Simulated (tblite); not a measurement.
# C2H3NSSe (SMILES N#CSC[SeH]), step by step

Aim: the energy (IPEA1-xTB), then the energy, then a single-point energy of C2H3NSSe. The setting varied is the starting guess. The job is set up through a Python script.

The results are computed with tblite 0.8.0.

7 further runs of the same task are left out: 7 set aside as unsound or not needed.

### 1 The structure to begin with

The species is C2H3NSSe (8 atoms), meant as a singlet with charge 0. As SMILES, `N#CSC[SeH]`. The shape comes from GFN2-xTB, which is rough for such elements, and wasn't checked as a minimum. This is one conformer, not always the lowest.

Bond lengths: N1–C2 1.145 Å, C2–S3 1.679 Å, S3–C4 1.831 Å, C4–Se5 1.975 Å, C4–H6 1.089 Å, C4–H7 1.089 Å, Se5–H8 1.450 Å. Angles: N1–C2–S3 178.9°, C2–S3–C4 97.4°, S3–C4–Se5 115.4°, S3–C4–H6 105.9°, S3–C4–H7 109.0°, Se5–C4–H6 109.2°, Se5–C4–H7 106.8°, C4–Se5–H8 94.7°, H6–C4–H7 110.6°.

### 2 The energy at IPEA1-xTB (run 1)

input.xyz

```xyz
8

N     -0.402010    -1.991570     2.008130
C     -0.743100    -1.476390     1.044110
S     -1.230040    -0.692880    -0.358640
C     -0.167720     0.788010    -0.184330
Se     1.757110     0.494090    -0.514590
H     -0.546940     1.512860    -0.902870
H     -0.257910     1.172510     0.830980
H      1.590610     0.193360    -1.922780
```

run.py

```python
import json
import numpy as np
from tblite.interface import Calculator
from tblite.interface import symbols_to_numbers

symbols = list(map(str, np.loadtxt("input.xyz", skiprows=2, usecols=0, dtype=str, ndmin=1)))
numbers = np.array(symbols_to_numbers(symbols))
positions = np.loadtxt("input.xyz", skiprows=2, usecols=(1, 2, 3), ndmin=2) / 0.529177210903

calc = Calculator("IPEA1-xTB", numbers, positions, charge=0, uhf=0)
calc.set("guess", 0)  # sad
res = calc.singlepoint()

print(f"Energy: {res.get('energy') * 2625.4996:.8f} kJ/mol")
eps = np.atleast_2d(res.get("orbital-energies")) * 27.211386
occ = np.atleast_2d(res.get("orbital-occupations"))
filled = occ.sum(axis=0) if eps.shape[0] == 1 else occ[0]
homo = np.nonzero(filled > 0.5)[0].max()
print(f"HOMO {eps[0, homo]:.4f} eV")
if homo + 1 < eps.shape[1]:
    print(f"LUMO {eps[0, homo + 1]:.4f} eV, gap {eps[0, homo + 1] - eps[0, homo]:.4f} eV")
mu = res.get("dipole") * 2.541746
print(f"Dipole moment: {np.linalg.norm(mu):.4f} D, components " + " ".join(f"{c:.4f}" for c in mu))
q = res.get("charges")
print("Charges:", " ".join(f"{s}{i + 1}={c:+.4f}" for i, (s, c) in enumerate(zip(symbols, q))))
out = {k: np.asarray(res.get(k)).tolist() for k in ("energy", "gradient", "charges", "dipole", "orbital-energies", "orbital-occupations")}
out.update(symbols=symbols, positions=(positions * 0.529177210903).tolist())
json.dump(out, open("results.json", "w"))
```

The run is started by

```bash
python run.py
```

The program printed:

```text
------------------------------------------------------------
  cycle        total energy    energy error   density error
------------------------------------------------------------
      1     -17.06479545102  -1.7294335E+01   4.7961794E-01
      2     -16.83931272073   2.2548273E-01   5.0945519E-01
      3     -17.41276814603  -5.7345543E-01   2.2435009E-01
      4     -17.47853544634  -6.5767300E-02   6.3357805E-02
      5     -17.49133749278  -1.2802046E-02   2.8201834E-02
      6     -17.49384015140  -2.5026586E-03   7.6977487E-03
      7     -17.49401863433  -1.7848293E-04   5.3977636E-04
      8     -17.49401895859  -3.2425240E-07   2.2081456E-04
      9     -17.49401887061   8.7973071E-08   1.5014831E-04
     10     -17.49401897758  -1.0697046E-07   2.4483755E-06
------------------------------------------------------------

 total:                                   0.009 sec
Energy: -45930.53982804 kJ/mol
HOMO -11.2989 eV
LUMO -6.9732 eV, gap 4.3258 eV
Dipole moment: 4.9397 D, components -0.8415 3.2600 -3.6146
Charges: N1=-0.2545 C2=+0.1352 S3=-0.0336 C4=+0.0061 Se5=-0.0762 H6=+0.0679 H7=+0.0657 H8=+0.0894
```

Run time: 0.2 s. Hardware: 1 thread of Intel Xeon at 2.70GHz, shared host.

### 3 The energy at IPEA1-xTB (run 2)

start.xyz

```xyz
8

N     -0.402010    -1.991570     2.008130
C     -0.743100    -1.476390     1.044110
S     -1.230040    -0.692880    -0.358640
C     -0.167720     0.788010    -0.184330
Se     1.757110     0.494090    -0.514590
H     -0.546940     1.512860    -0.902870
H     -0.257910     1.172510     0.830980
H      1.590610     0.193360    -1.922780
```

run.py

```python
import json
import numpy as np
from tblite.interface import Calculator
from tblite.interface import symbols_to_numbers

symbols = list(map(str, np.loadtxt("start.xyz", skiprows=2, usecols=0, dtype=str, ndmin=1)))
numbers = np.array(symbols_to_numbers(symbols))
positions = np.loadtxt("start.xyz", skiprows=2, usecols=(1, 2, 3), ndmin=2) / 0.52917721

xtb = Calculator("IPEA1-xTB", numbers, positions, charge=0, uhf=0)
xtb.set("guess", 1)  # eeq
sp = xtb.singlepoint()

print(f"Energy: {sp.get('energy') * 2625.4996:.8f} kJ/mol")
eps = np.atleast_2d(sp.get("orbital-energies")) * 27.211386
occ = np.atleast_2d(sp.get("orbital-occupations"))
filled = occ.sum(axis=0) if eps.shape[0] == 1 else occ[0]
homo = np.nonzero(filled > 0.5)[0].max()
print("  MO   occupation   energy/eV")
for i in range(max(0, homo - 4), min(eps.shape[1], homo + 5)):
    print(f"{i + 1:4d} {filled[i]:10.4f} {eps[0, i]:12.4f}")
mu = sp.get("dipole") * 2.541746
print(f"Dipole moment: {np.linalg.norm(mu):.4f} D, components " + " ".join(f"{c:.4f}" for c in mu))
q = sp.get("charges")
print("Charges:", " ".join(f"{s}{i + 1}={c:+.4f}" for i, (s, c) in enumerate(zip(symbols, q))))
out = {k: np.asarray(sp.get(k)).tolist() for k in ("energy", "gradient", "charges", "dipole", "orbital-energies", "orbital-occupations")}
out.update(symbols=symbols, positions=(positions * 0.529177210903).tolist())
json.dump(out, open("results.json", "w"))
```

The run is started by

```bash
python run.py
```

The program printed:

```text
------------------------------------------------------------
  cycle        total energy    energy error   density error
------------------------------------------------------------
      1     -17.39343360325  -1.7622973E+01   3.9157594E-01
      2     -17.35292952948   4.0504074E-02   3.0522969E-01
      3     -17.40580175268  -5.2872223E-02   2.0957580E-01
      4     -17.44235042533  -3.6548673E-02   1.0661792E-01
      5     -17.49350799227  -5.1157567E-02   1.1621465E-02
      6     -17.49400431061  -4.9631834E-04   1.9075432E-03
      7     -17.49401873725  -1.4426638E-05   3.6058561E-04
      8     -17.49401895629  -2.1904344E-07   9.1891044E-05
      9     -17.49401897706  -2.0768741E-08   9.1219536E-06
------------------------------------------------------------

 total:                                   0.011 sec
Energy: -45930.53982667 kJ/mol
  MO   occupation   energy/eV
  10     2.0000     -14.2383
  11     2.0000     -13.9890
  12     2.0000     -13.4325
  13     2.0000     -11.7794
  14     2.0000     -11.2989
  15     0.0000      -6.9732
  16     0.0000      -5.9612
  17     0.0000      -5.6363
  18     0.0000      -5.3618
Dipole moment: 4.9398 D, components -0.8414 3.2601 -3.6146
Charges: N1=-0.2545 C2=+0.1352 S3=-0.0336 C4=+0.0061 Se5=-0.0762 H6=+0.0679 H7=+0.0657 H8=+0.0894
```

Wall time 0.29 s (1 thread of Intel Xeon at 2.70GHz, shared host).

### 4 A single-point energy at IPEA1-xTB (run 3)

molecule.xyz

```xyz
8
start geometry
N     -0.402010    -1.991570     2.008130
C     -0.743100    -1.476390     1.044110
S     -1.230040    -0.692880    -0.358640
C     -0.167720     0.788010    -0.184330
Se     1.757110     0.494090    -0.514590
H     -0.546940     1.512860    -0.902870
H     -0.257910     1.172510     0.830980
H      1.590610     0.193360    -1.922780
```

xtb_job.py

```python
"""IPEA1-xTB single point"""
import json
import numpy as np
from tblite.interface import Calculator
from tblite.interface import symbols_to_numbers

symbols = list(map(str, np.loadtxt("molecule.xyz", skiprows=2, usecols=0, dtype=str, ndmin=1)))
numbers = np.array(symbols_to_numbers(symbols))
positions = np.loadtxt("molecule.xyz", skiprows=2, usecols=(1, 2, 3), ndmin=2) / 0.52917721

tb = Calculator("IPEA1-xTB", numbers, positions, charge=0, uhf=0)
tb.set("guess", 2)  # eeqbc
result = tb.singlepoint()

print(f"Total energy: {result.get('energy') * 2625.4996:.8f} kJ/mol")
eps = np.atleast_2d(result.get("orbital-energies")) * 27.211386
occ = np.atleast_2d(result.get("orbital-occupations"))
filled = occ.sum(axis=0) if eps.shape[0] == 1 else occ[0]
homo = np.nonzero(filled > 0.5)[0].max()
print(f"HOMO {eps[0, homo]:.4f} eV")
if homo + 1 < eps.shape[1]:
    print(f"LUMO {eps[0, homo + 1]:.4f} eV, gap {eps[0, homo + 1] - eps[0, homo]:.4f} eV")
mu = result.get("dipole") * 2.541746
print(f"|mu|: {np.linalg.norm(mu):.4f} D, components " + " ".join(f"{c:.4f}" for c in mu))
q = result.get("charges")
print("Charges:", " ".join(f"{s}{i + 1}={c:+.4f}" for i, (s, c) in enumerate(zip(symbols, q))))
out = {k: np.asarray(result.get(k)).tolist() for k in ("energy", "gradient", "charges", "dipole", "orbital-energies", "orbital-occupations")}
out.update(symbols=symbols, positions=(positions * 0.529177210903).tolist())
json.dump(out, open("results.json", "w"))
```

The run is started by

```bash
python xtb_job.py
```

The program printed:

```text
------------------------------------------------------------
  cycle        total energy    energy error   density error
------------------------------------------------------------
      1     -17.41235717133  -1.7641896E+01   3.9060530E-01
      2     -17.36280656633   4.9550605E-02   3.1242671E-01
      3     -17.37863410410  -1.5827538E-02   2.1623311E-01
      4     -17.47147784318  -9.2843739E-02   6.8846851E-02
      5     -17.49370027857  -2.2222435E-02   8.4129614E-03
      6     -17.49400923838  -3.0895981E-04   1.7700106E-03
      7     -17.49401881842  -9.5800352E-06   3.1705680E-04
      8     -17.49401897460  -1.5618354E-07   5.0398289E-05
      9     -17.49401897242   2.1754474E-09   3.4932936E-05
     10     -17.49401897723  -4.8060791E-09   4.2509301E-06
------------------------------------------------------------

 total:                                   0.010 sec
Total energy: -45930.53982711 kJ/mol
HOMO -11.2989 eV
LUMO -6.9732 eV, gap 4.3257 eV
|mu|: 4.9396 D, components -0.8414 3.2599 -3.6145
Charges: N1=-0.2545 C2=+0.1352 S3=-0.0336 C4=+0.0061 Se5=-0.0762 H6=+0.0679 H7=+0.0657 H8=+0.0894
```

It took 0.22 s on 1 thread of Intel Xeon at 2.70GHz, shared host.

### 5 Summary of results

| quantity | value |
| --- | --- |
| run 1, IPEA1-xTB: total energy | -17.49402 Eh |
| run 1, IPEA1-xTB: dipole moment | 4.94 D |
| run 1, IPEA1-xTB: HOMO energy | -11.30 eV |
| run 1, IPEA1-xTB: LUMO energy | -6.97 eV |
| run 1, IPEA1-xTB: HOMO–LUMO gap | 4.33 eV |
| run 1, IPEA1-xTB: largest force on an atom | 1.180 eV/Å |

In words: The largest force (run 1, IPEA1-xTB) is 1.18 eV/Å: the shape isn't a stationary point for this species at this level. The largest force (run 3, IPEA1-xTB) is 1.18 eV/Å: the shape isn't a stationary point for this species at this level. The largest force (run 2, IPEA1-xTB) is 1.18 eV/Å: the shape isn't a stationary point for this species at this level.
